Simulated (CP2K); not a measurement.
# PM3 run of [CSO3F3]− (trifluoromethanesulfonate)

What is the vertical singlet–triplet gap of [CSO3F3]− (trifluoromethanesulfonate) at PM3? 

The results are computed with CP2K 2026.2.

6 further runs of the same task are left out: 2 that didn't finish, 4 set aside as unsound or not needed.

## Step 1: The structure to begin with

The species is [CSO3F3]− (8 atoms), meant as a singlet with charge -1. As SMILES, `[O-]S(=O)(=O)C(F)(F)F`. Geometry: relaxed at PBE0-D4/def2-TZVPD.

Bond lengths: O1–S2 1.447 Å, S2–O3 1.447 Å, S2–O4 1.447 Å, S2–C5 1.853 Å, C5–F6 1.341 Å, C5–F7 1.341 Å, C5–F8 1.341 Å. Some angles: O1–S2–O3 115.5°, O1–S2–O4 115.5°, O1–S2–C5 102.4°, O3–S2–O4 115.5°, O3–S2–C5 102.4°, O4–S2–C5 102.4°, S2–C5–F6 111.9°, S2–C5–F7 111.9°, S2–C5–F8 111.9°, F6–C5–F7 106.9°.

## Step 2: The energy at PM3

Input file run.inp:

```
&FORCE_EVAL
    METHOD QUICKSTEP
    &DFT
        CHARGE -1
        MULTIPLICITY 1
        &QS
            METHOD PM3
            EPS_DEFAULT 1.0E-10
            &SE
                &COULOMB
                    CUTOFF [angstrom] 50
                    RC_RANGE [angstrom] 0
                &END COULOMB
                &EXCHANGE
                    CUTOFF [angstrom] 50
                    RC_RANGE [angstrom] 0
                &END EXCHANGE
            &END SE
        &END QS
        &POISSON
            PERIODIC NONE
            POISSON_SOLVER ANALYTIC
        &END POISSON
        &SCF
            SCF_GUESS ATOMIC
            EPS_SCF 1.0E-07
            MAX_SCF 150
            &DIAGONALIZATION
                ALGORITHM STANDARD
            &END DIAGONALIZATION
            &MIXING
                METHOD DIRECT_P_MIXING
                ALPHA 0.4
            &END MIXING
        &END SCF
        &PRINT
            &MOMENTS
                PERIODIC F
                REFERENCE COM
                MAX_MOMENT 1
            &END MOMENTS
            &MO ON
                ENERGIES T
                OCCUPATION_NUMBERS T
                NDIGITS 6
                &EACH
                    QS_SCF 0
                &END EACH
                ADD_LAST NUMERIC
            &END MO
            &HIRSHFELD OFF
            &END HIRSHFELD
        &END PRINT
    &END DFT
    &SUBSYS
        &CELL
            ABC [angstrom] 13.2 13.5 12.6
            PERIODIC NONE
        &END CELL
        &COORD
            O      6.104260     4.976105     6.918030
            S      7.070880     5.914735     6.391280
            O      8.178490     6.227155     7.267890
            O      7.409530     5.743665     4.995240
            C      6.115510     7.502795     6.376700
            F      5.702050     7.849535     7.604760
            F      6.848810     8.523895     5.908790
            F      5.021510     7.421785     5.604750
        &END COORD
    &END SUBSYS
&END FORCE_EVAL

&GLOBAL
    PROJECT_NAME run
    RUN_TYPE ENERGY
    PRINT_LEVEL MEDIUM
&END GLOBAL
```

The run is started by

```bash
$ OMP_NUM_THREADS=1 cp2k.psmp -i run.inp -o run.out
```

What it wrote:

```text
CP2K| version string:                                       CP2K version 2026.2
[...]
 GLOBAL| Method name                                                        CP2K
[...]
 GLOBAL| Run type                                                         ENERGY
[...]
                             - Atoms:                                          8
[...]
                             - Spherical basis functions:                     32
[...]
 Number of electrons:                                                         50
[...]
     1 P_Mix/Diag. 0.40E+00    0.0     0.78961656       -85.3861153791 -8.54E+01
[...]
    18 DIIS/Diag.  0.30E-07    0.0     0.00000005       -92.2105383706 -1.08E-12
  *** SCF run converged in    18 steps ***
  Core-core repulsion energy [eV]:                           5644.98257026167266
  Core Hamiltonian energy [eV]:                             -4323.35250592067041
  Two-electron integral energy [eV]:                        -7661.61283912839917
  Electronic energy [eV]:                                   -8154.15892548486954
  Total energy [eV]:                                        -2509.17635522319733
  Atomic reference energy [eV]:                              2495.75726151154095
  Heat of formation [kcal/mol]:                              -309.45167691618553
[...]
 SE_DIPOLE| Moment [Debye]          1.82046233      -3.02602437       0.02776939
 SE_DIPOLE| Derivative [a.u.]       0.00000000       0.00000000       0.00000000
 ENERGY| Total FORCE_EVAL ( QS ) energy [hartree]            -92.210538370639966
[...]
```

Run time: 0.36 s. Hardware: 1 thread of Arm Neoverse V1, shared host; peak memory 0.13 GiB.

## Step 3: The triplet at the same level

Input file qs.inp:

```
&GLOBAL
 PROJECT_NAME qs
 RUN_TYPE ENERGY
 PRINT_LEVEL MEDIUM
&END GLOBAL
&FORCE_EVAL
 METHOD Quickstep
 &DFT
  CHARGE -1
  MULTIPLICITY 3
  LSD T
  &QS
   METHOD PM3
   EPS_DEFAULT 1.0E-10
   &SE
    &COULOMB
     CUTOFF [angstrom] 50
     RC_RANGE [angstrom] 0
    &END COULOMB
    &EXCHANGE
     CUTOFF [angstrom] 50
     RC_RANGE [angstrom] 0
    &END EXCHANGE
   &END SE
  &END QS
  ! cluster boundary conditions
  &POISSON
   PERIODIC NONE
   POISSON_SOLVER ANALYTIC
  &END POISSON
  &SCF
   SCF_GUESS ATOMIC
   EPS_SCF 1.0E-07
   MAX_SCF 150
   &DIAGONALIZATION
    ALGORITHM STANDARD
   &END DIAGONALIZATION
   &MIXING
    METHOD DIRECT_P_MIXING
    ALPHA 0.4
   &END MIXING
  &END SCF
  ! extra output
  &PRINT
   &MOMENTS
    PERIODIC F
    REFERENCE COM
    MAX_MOMENT 1
   &END MOMENTS
   &MO ON
    ENERGIES T
    OCCUPATION_NUMBERS T
    NDIGITS 6
    &EACH
     QS_SCF 0
    &END EACH
    ADD_LAST NUMERIC
   &END MO
   &HIRSHFELD OFF
   &END HIRSHFELD
  &END PRINT
 &END DFT
 ! atoms, cell and kinds
 &SUBSYS
  ! vacuum box
  &CELL
   ABC [angstrom] 13.2 13.5 12.6
   PERIODIC NONE
  &END CELL
  &COORD
   O      6.104260     4.976105     6.918030
   S      7.070880     5.914735     6.391280
   O      8.178490     6.227155     7.267890
   O      7.409530     5.743665     4.995240
   C      6.115510     7.502795     6.376700
   F      5.702050     7.849535     7.604760
   F      6.848810     8.523895     5.908790
   F      5.021510     7.421785     5.604750
  &END COORD
 &END SUBSYS
&END FORCE_EVAL
```

The run is started by

```bash
$ OMP_NUM_THREADS=1 cp2k.psmp -i qs.inp > qs.out 2>&1
```

What it wrote:

```text
CP2K| version string:                                       CP2K version 2026.2
[...]
 GLOBAL| Method name                                                        CP2K
[...]
 GLOBAL| Run type                                                         ENERGY
[...]
                             - Atoms:                                          8
[...]
                             - Spherical basis functions:                     32
[...]
 Number of electrons:                                                         26
[...]
     1 P_Mix/Diag. 0.40E+00    0.0     0.39480928       -85.3861153791 -8.54E+01
[...]
    24 DIIS/Diag.  0.34E-07    0.0     0.00000003       -92.0694346035 -1.71E-13
  *** SCF run converged in    24 steps ***
  Core-core repulsion energy [eV]:                           5644.98257026167266
  Core Hamiltonian energy [eV]:                             -4313.64192346392610
  Two-electron integral energy [eV]:                        -7673.35474650197466
  Electronic energy [eV]:                                   -8150.31929671491343
  Total energy [eV]:                                        -2505.33672645324123
  Atomic reference energy [eV]:                              2495.75726151154095
  Heat of formation [kcal/mol]:                              -220.90772699456014
[...]
 SE_DIPOLE| Moment [Debye]          2.42161453      -4.02528026       0.03693354
 SE_DIPOLE| Derivative [a.u.]       0.00000000       0.00000000       0.00000000
 ENERGY| Total FORCE_EVAL ( QS ) energy [hartree]            -92.069434603547620
[...]
```

Wall time 0.4 s (1 thread of Arm Neoverse V1, shared host); peak memory 0.14 GiB.

## Step 4: Summary of results

Level: PM3.

| quantity | value |
| --- | --- |
| singlet: total energy | -92.21054 Eh |
| singlet: HOMO energy | -6.36 eV |
| singlet: heat of formation | -309.5 kcal/mol |
| triplet: total energy | -92.06943 Eh |
| triplet: HOMO energy (highest over α and β) | -2.61 eV |
| triplet: heat of formation | -220.9 kcal/mol |
| vertical energy of the triplet above the singlet | 3.840 eV |

At this shape the triplet lies 3.84 eV (89 kcal/mol) above the singlet. 
